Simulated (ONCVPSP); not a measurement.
# An ONCV potential for Te, from input to tests

Task: generate the file, and judge it by its errors in other configurations, its logarithmic derivatives, its ghosts and its cutoff.

The numbers are computed with ONCVPSP 4.0.1.1 (patched build) (LDA (Perdew-Wang 92), scalar-relativistic, spin-unpolarised reference atom).

## Step 1: Starting point

The settings as typed:

| Property | Result |
| --- | --- |
| element | tellurium (Te, Z = 52) |
| type | optimised norm-conserving Vanderbilt (ONCV) |
| frozen core | [Ar] 3d10 4s2 |
| valence charge | 22 |
| reference configuration | 4p6 4d10 5s1.5 5p4.5 |
| partial waves | 5s: rc 1.90 bohr, ncon 4, nbas 7, qcut 2.7 1/bohr, 3 projectors, debl 2.2 Ha; 4p+5p: rc 1.55 bohr, ncon 4, nbas 7, qcut 10.9 1/bohr, 2 projectors; 4d: rc 1.15 bohr, ncon 4, nbas 9, qcut 15.3 1/bohr, 2 projectors, debl 2 Ha |
| local potential | polynomial inside 1.05 bohr (lpopt 5, dvloc0 0 Ha) |
| core correction | Teter function, fcfact 2, rcfact 1.4 |

An earlier all-electron run gives the scale for the radii.

All-electron outer shells of the reference configuration (LDA (PZ), scalar-relativistic, ld1.x):

```json
{"shell": "3d", "level (eV)": "-561.02", "outermost node (bohr)": "–", "outermost maximum (bohr)": "0.24"}
{"shell": "4s", "level (eV)": "-164.70", "outermost node (bohr)": "0.38", "outermost maximum (bohr)": "0.70"}
{"shell": "4p", "level (eV)": "-114.89", "outermost node (bohr)": "0.38", "outermost maximum (bohr)": "0.74"}
{"shell": "4d", "level (eV)": "-42.37", "outermost node (bohr)": "0.36", "outermost maximum (bohr)": "0.81"}
{"shell": "5s", "level (eV)": "-15.75", "outermost node (bohr)": "0.91", "outermost maximum (bohr)": "1.77"}
{"shell": "5p", "level (eV)": "-6.39", "outermost node (bohr)": "1.00", "outermost maximum (bohr)": "2.14"}
```

## Step 2: Generation

Contents of Te.dat:

```
# ATOM AND REFERENCE CONFIGURATION
# atsym  z   nc   nv     iexc    psfile
  Te 52.00    7    4  -001012      upf
#
#   n    l    f
    1    0    2.00
    2    0    2.00
    2    1    6.00
    3    0    2.00
    3    1    6.00
    3    2   10.00
    4    0    2.00
    4    1    6.00
    4    2   10.00
    5    0    1.50
    5    1    4.50
#
# PSEUDOPOTENTIAL AND OPTIMIZATION
# lmax
    2
#
#   l,   rc,      ep,       ncon, nbas, qcut
    0    1.90    0.00    4    7    2.70
    1    1.55    0.00    4    7   10.90
    2    1.15    0.00    4    9   15.30
#
# LOCAL POTENTIAL
# lloc, lpopt,  rc(5),   dvloc0
    4    5    1.05    0.00
#
# VANDERBILT-KLEINMAN-BYLANDER PROJECTORs
# l, nproj, debl
    0    3    2.20
    1    2    1.50
    2    2    2.00
#
# MODEL CORE CHARGE
# icmod, fcfact, rcfact
    3    2.00    1.40
#
# LOG DERIVATIVE ANALYSIS
# epsh1, epsh2, depsh
   -6.00    5.00    0.04
#
# OUTPUT GRID
# rlmax, drl
    6.00    0.01
#
# TEST CONFIGURATIONS
# ncnf
    4
# nvcnf
#   n    l    f
    4
    4    1    6.00
    4    2   10.00
    5    0    2.00
    5    1    4.00
#
    4
    4    1    6.00
    4    2   10.00
    5    0    2.00
    5    1    3.00
#
    4
    4    1    6.00
    4    2   10.00
    5    0    2.00
    5    1    2.00
#
    4
    4    1    6.00
    4    2    9.00
    5    0    2.00
    5    1    4.00
#
```

On the command line:

```
$ oncvpsp.x < Te.dat > Te.out
```

The output, Te.out (without the consistency checks and plot data):

```text
ONCVPSP  (Optimized Norm-Conservinng Vanderbilt PSeudopotential)
scalar-relativistic version 4.0.1.1, modified

#   n    l    f        energy (Ha)
    1    0    2.00    -1.1610639E+03
    2    0    2.00    -1.7810640E+02
    2    1    6.00    -1.5997917E+02
    3    0    2.00    -3.5446057E+01
    3    1    6.00    -2.9553118E+01
    3    2   10.00    -2.0616832E+01
    4    0    2.00    -6.0526520E+00
    4    1    6.00    -4.2223961E+00
    4    2   10.00    -1.5572399E+00
    5    0    1.50    -5.7855171E-01
    5    1    4.50    -2.3469554E-01

Reference configufation results
  iterations    25
  all-electron total energy (Ha)   -6.78867772D+03

Begin loop to  construct optimized pseudo wave functions
and semi-local pseudopoentials for all angular momenta

   Wellstate for l =  0  n =  7
     eigenvalue =   1.6214
     asymptotic potential =   2.1214
     half-point radius =  4.2934

   Wellstate for l =  0  n =  7
     eigenvalue =   3.8214
     asymptotic potential =   4.3214
     half-point radius =  2.9890

Calculating optimized projector #   1

 for l=   0

    Fraction of norm inside rc  0.452886
    Optimizing pswf for qcut=   2.70 a_B^-1,  ecut=   3.65 Ha
    Residual kinetic energy error=  3.66D-02 Ha

    Energy error per electron        Cutoff
         Ha          eV             Ha
         0.01000     0.27211        9.73
         0.00100     0.02721       28.25
         0.00010     0.00272       34.06
         0.00001     0.00027       45.50

Calculating optimized projector #   2

 for l=   0

    Fraction of norm inside rc  0.098247
    Optimizing pswf for qcut=   2.70 a_B^-1,  ecut=   3.65 Ha
    Residual kinetic energy error=  1.18D-01 Ha

    Energy error per electron        Cutoff
         Ha          eV             Ha
         0.01000     0.27211        7.94
         0.00100     0.02721       24.72
         0.00010     0.00272       35.51
         0.00001     0.00027       51.35

Calculating optimized projector #   3

 for l=   0

    Fraction of norm inside rc  0.123054
    Optimizing pswf for qcut=   2.70 a_B^-1,  ecut=   3.65 Ha
    Residual kinetic energy error=  3.67D-01 Ha

    Energy error per electron        Cutoff
         Ha          eV             Ha
         0.01000     0.27211       24.56
         0.00100     0.02721       55.49
         0.00010     0.00272       64.34
         0.00001     0.00027       70.89

Calculating optimized projector #   1

 for l=   1

    Fraction of norm inside rc  0.982166
    Optimizing pswf for qcut=  10.90 a_B^-1,  ecut=  59.46 Ha
    Residual kinetic energy error=  2.74D-08 Ha

    Energy error per electron        Cutoff
         Ha          eV             Ha
         0.01000     0.27211       23.68
         0.00100     0.02721       29.85
         0.00010     0.00272       35.48
         0.00001     0.00027       40.20

Calculating optimized projector #   2

 for l=   1

    Fraction of norm inside rc  0.103745
    Optimizing pswf for qcut=  10.90 a_B^-1,  ecut=  59.46 Ha
    Residual kinetic energy error=  1.27D-08 Ha

    Energy error per electron        Cutoff
         Ha          eV             Ha
         0.01000     0.27211       18.04
         0.00100     0.02721       24.11
         0.00010     0.00272       28.83
         0.00001     0.00027       33.40

   Wellstate for l =  2  n =  5
     eigenvalue =   0.4428
     asymptotic potential =   0.9428
     half-point radius =  3.7009

Calculating optimized projector #   1

 for l=   2

    Fraction of norm inside rc  0.723918
    Optimizing pswf for qcut=  15.29 a_B^-1,  ecut= 116.86 Ha
    Residual kinetic energy error=  6.92D-09 Ha

    Energy error per electron        Cutoff
         Ha          eV             Ha
         0.01000     0.27211       44.77
         0.00100     0.02721       58.18
         0.00010     0.00272       70.78
         0.00001     0.00027       82.56

Calculating optimized projector #   2

 for l=   2

    Fraction of norm inside rc  0.054198
    Optimizing pswf for qcut=  15.29 a_B^-1,  ecut= 116.86 Ha
    Residual kinetic energy error=  8.25D-10 Ha

    Energy error per electron        Cutoff
         Ha          eV             Ha
         0.01000     0.27211       34.28
         0.00100     0.02721       48.34
         0.00010     0.00272       62.17
         0.00001     0.00027       75.19

Construct Vanderbilt / Kleinmman-Bylander projectors

B matrix Hermiticity error, ll=   0
   1   2   -1.7225E-04
   1   3   -4.0512E-04
   2   3   -1.5243E-04

  Orthonormal projector coefficients  3.5715E+01  9.1775E+00  1.4188E+00

B matrix Hermiticity error, ll=   1
   1   2    6.5320E-04

  Orthonormal projector coefficients  7.2211E+00  1.1662E+00

B matrix Hermiticity error, ll=   2
   1   2    3.0354E-04

  Orthonormal projector coefficients -2.6226E-01  2.4836E-01

Model core correction analysis
  based on d2Exc/dn_idn_j

d2excae - all-electron derivatives

   -3.008264D-02   -2.541300D-02   -4.017885D-03   -2.142195D-03
   -2.541306D-02   -2.388532D-02   -6.886787D-03   -3.661726D-03
   -4.017846D-03   -6.886580D-03   -2.211333D-02   -1.826983D-02
   -2.142197D-03   -3.661664D-03   -1.826982D-02   -1.913141D-02

d2excps - pseudofunction derivatives with no core correction

   -3.919946D-02   -3.144846D-02   -4.340770D-03   -2.887193D-03
   -3.144865D-02   -2.878777D-02   -7.631511D-03   -4.068515D-03
   -4.340748D-03   -7.631326D-03   -2.225227D-02   -1.825754D-02
   -2.887235D-03   -4.068462D-03   -1.825753D-02   -1.921979D-02

rms 2nd derivative error    3.380011E-03

rmatch, rhocmatch    0.5237   49.0996

Teter function model core charge with specified parameters

d2excps - pseudofunction derivatives with core correction

   -3.441845D-02   -2.893349D-02   -4.209142D-03   -2.488978D-03
   -2.893356D-02   -2.729736D-02   -7.558392D-03   -3.874045D-03
   -4.209110D-03   -7.558204D-03   -2.224792D-02   -1.824703D-02
   -2.488989D-03   -3.873987D-03   -1.824702D-02   -1.918497D-02

rms 2nd derivative error    1.880109E-03

Pseudoatom total energy -215.128059

Diagnostic tests using Vanderbilt-Kleinman-Bylander pseudopotentials
  1 or more projectors used as specified by nproj input data

   l    rcore       rmatch      e in        delta e   norm test  slope test

   0   1.9065550   1.9644422  -0.5785517  -0.0000034   1.0000704   1.0000901
   0   1.9065550   1.9644422   1.6214483   0.0000013   1.0002793   1.0002793
   0   1.9065550   1.9644422   3.8214483   0.0000865   1.0003261   1.0003261

   1   1.5556719   1.6029055  -4.2223961   0.0000090   1.0002785   1.0002601
   1   1.5556719   1.6029055  -0.2346955   0.0000083   1.0000485   1.0000328

   2   1.1535036   1.1885265  -1.5572399   0.0000216   1.0002151   1.0002758
   2   1.1535036   1.1885265   0.4427601   0.0000850   1.0004483   1.0004483

 Testing for bound ghosts
   n   l    E NL Schr. Eq   E Basis Diag.   E Cutoff

   1   0       -0.578555       -0.577380     71.82

   2   1       -4.222387       -4.222387     93.20
   3   1       -0.234687       -0.194343     93.20

   3   2       -1.557218       -1.556457    333.34

 Testing for highly-localized positive-energy ghosts
       l    <radius>/rc     E Basis Diag.   E Cutoff

       0        0.241662       -0.495378     71.82  WARNING - GHOST(+)

       0        0.465951       60.506270     71.82  WARNING - GHOST(+)

Test configuration 0

   n   l     f        eae           eps        diff
   1   0  2.0000-1161.06389851
   2   0  2.0000 -178.10640395
   2   1  6.0000 -159.97916943
   3   0  2.0000  -35.44605671
   3   1  6.0000  -29.55311773
   3   2 10.0000  -20.61683150
   4   0  2.0000   -6.05265202
   4   1  6.0000   -4.22239614   -4.22238714    9.01D-06
   4   2 10.0000   -1.55723995   -1.55721834    2.16D-05
   5   0  1.5000   -0.57855171   -0.57855514   -3.43D-06
   5   1  4.5000   -0.23469554   -0.23468719    8.35D-06

    Total energies and differences
      AE_ref= -6.78867772D+03  AE_tst= -6.78867772D+03  dif=  0.00D+00
      PS_ref= -2.15128059D+02  PS_tst= -2.15128059D+02  dif=  1.99D-13
      PSP excitation error= -1.99D-13

Test configuration 1

   n   l     f        eae           eps        diff
   1   0  2.0000-1161.03756277
   2   0  2.0000 -178.08037314
   2   1  6.0000 -159.95325207
   3   0  2.0000  -35.41967579
   3   1  6.0000  -29.52676293
   3   2 10.0000  -20.59050611
   4   0  2.0000   -6.02671542
   4   1  6.0000   -4.19665867   -4.19921144   -2.55D-03
   4   2 10.0000   -1.53246850   -1.53391073   -1.44D-03
   5   0  2.0000   -0.56438189   -0.56419299    1.89D-04
   5   1  4.0000   -0.22457914   -0.22459777   -1.86D-05

    Total energies and differences
      AE_ref= -6.78867772D+03  AE_tst= -6.78884863D+03  dif= -1.71D-01
      PS_ref= -2.15128059D+02  PS_tst= -2.15298929D+02  dif= -1.71D-01
      PSP excitation error= -4.12D-05

Test configuration 2

   n   l     f        eae           eps        diff
   1   0  2.0000-1161.37528791
   2   0  2.0000 -178.41636732
   2   1  6.0000 -160.28946660
   3   0  2.0000  -35.75500096
   3   1  6.0000  -29.86210869
   3   2 10.0000  -20.92583280
   4   0  2.0000   -6.36065536
   4   1  6.0000   -4.53038053   -4.53341147   -3.03D-03
   4   2 10.0000   -1.86502905   -1.86676484   -1.74D-03
   5   0  2.0000   -0.87217032   -0.87191928    2.51D-04
   5   1  3.0000   -0.51048183   -0.51050218   -2.03D-05

    Total energies and differences
      AE_ref= -6.78867772D+03  AE_tst= -6.78848445D+03  dif=  1.93D-01
      PS_ref= -2.15128059D+02  PS_tst= -2.14934629D+02  dif=  1.93D-01
      PSP excitation error= -1.62D-04

Test configuration 3

   n   l     f        eae           eps        diff
   1   0  2.0000-1161.76547374
   2   0  2.0000 -178.80329704
   2   1  6.0000 -160.67679536
   3   0  2.0000  -36.14057759
   3   1  6.0000  -30.24772134
   3   2 10.0000  -21.31142808
   4   0  2.0000   -6.74328311
   4   1  6.0000   -4.91253189   -4.91367684   -1.14D-03
   4   2 10.0000   -2.24495376   -2.24552665   -5.73D-04
   5   0  2.0000   -1.21529750   -1.21464297    6.55D-04
   5   1  2.0000   -0.83006381   -0.82964616    4.18D-04

    Total energies and differences
      AE_ref= -6.78867772D+03  AE_tst= -6.78781678D+03  dif=  8.61D-01
      PS_ref= -2.15128059D+02  PS_tst= -2.14266887D+02  dif=  8.61D-01
      PSP excitation error= -2.35D-04

Test configuration 4

psatom: WARNING lschvkbb convergence error n,l,iter=   1   0  13
ea(ii),et,emin,emax -6.438081E-01 -6.538616E-01 -6.538616E-01 -6.538616E-01
run_config: WARNING for fully non-local PS atom, stg. 1
 WARNING no output for configuration 5
```

It took 4 s on 1 thread of Neoverse-V2, shared host.

All-electron and pseudo partial waves u(r) = r·R(r), from the program's wave files:

| r (bohr) | 4d AE | 4d PS | 5s AE | 5s PS |
| --- | --- | --- | --- | --- |
| 0.095 | -0.3300 | 0.0109 | -0.1607 | 0.0185 |
| 0.190 | -0.5991 | 0.0790 | 0.2021 | 0.0408 |
| 0.285 | -0.3711 | 0.2306 | 0.2223 | 0.0691 |
| 0.380 | 0.0784 | 0.4491 | -0.0350 | 0.1035 |
| 0.475 | 0.5116 | 0.6871 | -0.2827 | 0.1418 |
| 0.570 | 0.8298 | 0.8936 | -0.3998 | 0.1811 |
| 0.665 | 1.0181 | 1.0343 | -0.3824 | 0.2197 |
| 0.760 | 1.0988 | 1.1003 | -0.2710 | 0.2581 |
| 0.855 | 1.1021 | 1.1011 | -0.1093 | 0.2992 |
| 0.950 | 1.0556 | 1.0550 | 0.0683 | 0.3473 |
| 1.045 | 0.9805 | 0.9802 | 0.2395 | 0.4054 |
| 1.140 | 0.8913 | 0.8911 | 0.3920 | 0.4738 |
| 1.235 | 0.7977 | 0.7976 | 0.5196 | 0.5489 |
| 1.330 | 0.7058 | 0.7056 | 0.6211 | 0.6241 |
| 1.425 | 0.6190 | 0.6189 | 0.6973 | 0.6917 |
| 1.520 | 0.5392 | 0.5391 | 0.7507 | 0.7454 |
| 1.615 | 0.4673 | 0.4672 | 0.7842 | 0.7816 |
| 1.710 | 0.4032 | 0.4031 | 0.8009 | 0.8002 |
| 1.805 | 0.3468 | 0.3467 | 0.8037 | 0.8036 |
| 1.900 | 0.2974 | 0.2974 | 0.7954 | 0.7954 |
| 1.995 | 0.2545 | 0.2545 | 0.7784 | 0.7783 |
| 2.090 | 0.2174 | 0.2174 | 0.7546 | 0.7546 |
| 2.185 | 0.1854 | 0.1854 | 0.7259 | 0.7259 |
| 2.280 | 0.1580 | 0.1579 | 0.6938 | 0.6937 |
| 2.375 | 0.1344 | 0.1344 | 0.6593 | 0.6593 |
| 2.470 | 0.1143 | 0.1142 | 0.6236 | 0.6236 |

Densities times 4π (e/bohr³); a dash where the program caps the true core:

| r (bohr) | pseudo valence | true core | model core |
| --- | --- | --- | --- |
| 0.095 | 2.55 | – | 93.11 |
| 0.285 | 22.39 | – | 60.47 |
| 0.475 | 45.3 | 87.6 | 24.51 |
| 0.665 | 44.28 | 13.53 | 5.582 |
| 0.855 | 27.58 | 4.213 | 0.5355 |
| 1.045 | 13.53 | 1.305 | 0.004752 |
| 1.235 | 6.284 | 0.3644 | 0.002029 |
| 1.425 | 3.204 | 0.09533 | 5.47e-05 |
| 1.615 | 1.909 | 0.02402 | 9.296e-05 |
| 1.805 | 1.287 | 0.005933 | 1.741e-06 |
| 1.995 | 0.9259 | 0.001452 | 9.684e-06 |
| 2.185 | 0.6845 | 0.0003534 | 4.255e-08 |
| 2.375 | 0.5093 | 8.592e-05 | 0 |

## Step 3: Transferability, from the output's test configurations

1 test gave no usable energy difference (4p6 4d9 5s2 5p4).

Excitation and ionisation energies from 4p6 4d10 5s1.5 5p4.5, with the error of the potential.

```csv
valence configuration,charge,ΔE all-electron (eV),error AE − PS (meV)
4p6 4d10 5s2 5p4,0,-4.651,-1.1
4p6 4d10 5s2 5p3,+1,5.259,-4.4
4p6 4d10 5s2 5p2,+2,23.427,-6.4
```

## Step 4: Scattering by logarithmic derivatives

Taken from the files of the generation run. The phase is arctan(r·R′/R) of the radial function R, unwrapped, with energies in Ha. A pole is an energy at which the radial function vanishes at the test radius. The pseudo phase is shifted by a multiple of π to meet the all-electron one at the reference energy. Levels narrower than the energy grid can be missing from the poles. The last column is the largest difference on the grid between −0.5 and +0.5 Ha.

```tsv
channel	radius (bohr)	reference (Ha)	poles AE	poles PS	window around the reference with phases within 0.05 rad (Ha)	largest difference near zero (rad)
s	1.93	-0.58	1.48	-0.51, 1.48	-5.9 to -0.5	3.142
p	1.57	-0.23	-4.00	-4.00	the whole range	0.000
d	1.17	-1.56	0.80	0.80	the whole range	0.000
```

Phases (rad) along the scan:

| E (Ha) | s AE | s PS | p AE | p PS |
| --- | --- | --- | --- | --- |
| -5.96 | 1.428 | 1.370 | 1.254 | 1.253 |
| -5.40 | 1.364 | 1.354 | 1.179 | 1.179 |
| -4.84 | 1.339 | 1.334 | 0.916 | 0.916 |
| -4.28 | 1.311 | 1.308 | -1.269 | -1.269 |
| -3.72 | 1.274 | 1.271 | -1.684 | -1.684 |
| -3.16 | 1.220 | 1.218 | -1.792 | -1.792 |
| -2.60 | 1.132 | 1.130 | -1.867 | -1.867 |
| -2.04 | 0.959 | 0.957 | -1.947 | -1.947 |
| -1.48 | 0.520 | 0.519 | -2.053 | -2.053 |
| -0.92 | -0.485 | -0.486 | -2.220 | -2.220 |
| -0.36 | -1.125 | -4.266 | -2.524 | -2.524 |
| 0.20 | -1.361 | -4.503 | -3.083 | -3.083 |
| 0.76 | -1.478 | -4.620 | -3.730 | -3.730 |
| 1.32 | -1.553 | -4.694 | -4.126 | -4.126 |
| 1.88 | -1.612 | -4.753 | -4.333 | -4.333 |
| 2.44 | -1.667 | -4.809 | -4.452 | -4.453 |
| 3.00 | -1.732 | -4.874 | -4.530 | -4.531 |
| 3.56 | -1.825 | -4.967 | -4.585 | -4.586 |
| 4.12 | -2.003 | -5.144 | -4.627 | -4.628 |
| 4.68 | -2.510 | -5.652 | -4.661 | -4.663 |

## Step 5: Plane-wave cutoff and ghosts

From the same output: the cutoffs (Ha) at which the residual kinetic energy of the hardest occupied pseudo-wave falls to 1 and 0.1 mHa per electron are 58 Ha and 71 Ha.

The program's own ghost test: no bound ghost flagged; GHOST(+) flagged for s at -13.5 eV, s at 1646.5 eV.

Cutoff (Ha) at which the first wave of each channel reaches a given error (Ha per electron):

| error | s | p | d |
| --- | --- | --- | --- |
| 1.0e-02 | 9.7 | 23.7 | 44.8 |
| 3.2e-03 | 22.6 | 26.9 | 51.6 |
| 1.0e-03 | 28.3 | 29.9 | 58.2 |
| 3.2e-04 | 31.5 | 32.9 | 64.6 |
| 1.0e-04 | 34.1 | 35.5 | 70.8 |
| 3.2e-05 | 36.9 | 37.8 | 76.8 |
| 1.0e-05 | 45.5 | 40.2 | 82.6 |

## Step 6: Results

```
                                                quantity                                                                     value
  cutoffs for 1 and 0.1 mHa per electron, occupied waves                                                           58 Ha and 71 Ha
                                            bound ghosts  none below the valence levels; a pole at negative energy in s is suspect
                                          GHOST(+) flags                     s at -13 eV (1 near or above the test basis's cutoff)
                            largest test error (AE − PS)                          -6.4 meV, for 4p6 4d10 5s2 5p2 (1 test unsolved)
largest phase difference near zero energy, channels read                                                                 3.142 rad
 rms error of d²Exc/dn², without and with the model core                                                         3.38 and 1.88 mHa
```

In words: The worst unpolarised test, 4p6 4d10 5s2 5p2, is off by 6.4 meV on 23.4 eV; by total energies transferability rates as good where solved. Of the tests 1 gave no usable energy difference, which is a warning in itself. The potential is hard: the looser tolerance needs 58 Ha. At the looser tolerance the 4d wave is the slowest; 4p needs 30 Ha. The ghost test, which looks below the valence levels, finds nothing, but the pseudo curve has an extra pole at negative energy (s at -0.51 Ha): a spurious bound state among the atom's levels is likely, and the file can't be cleared. Near zero energy the largest phase difference among the channels read is 3.14 rad, in the s channel. A step near π is an extra or missing state, not a misfit of shape. The pseudo curves have a pole with no partner nearby in the atom's: s at -0.51 Ha. The program also flags highly localised states, GHOST(+) (s). All of this concerns the isolated atom, not yet a solid.
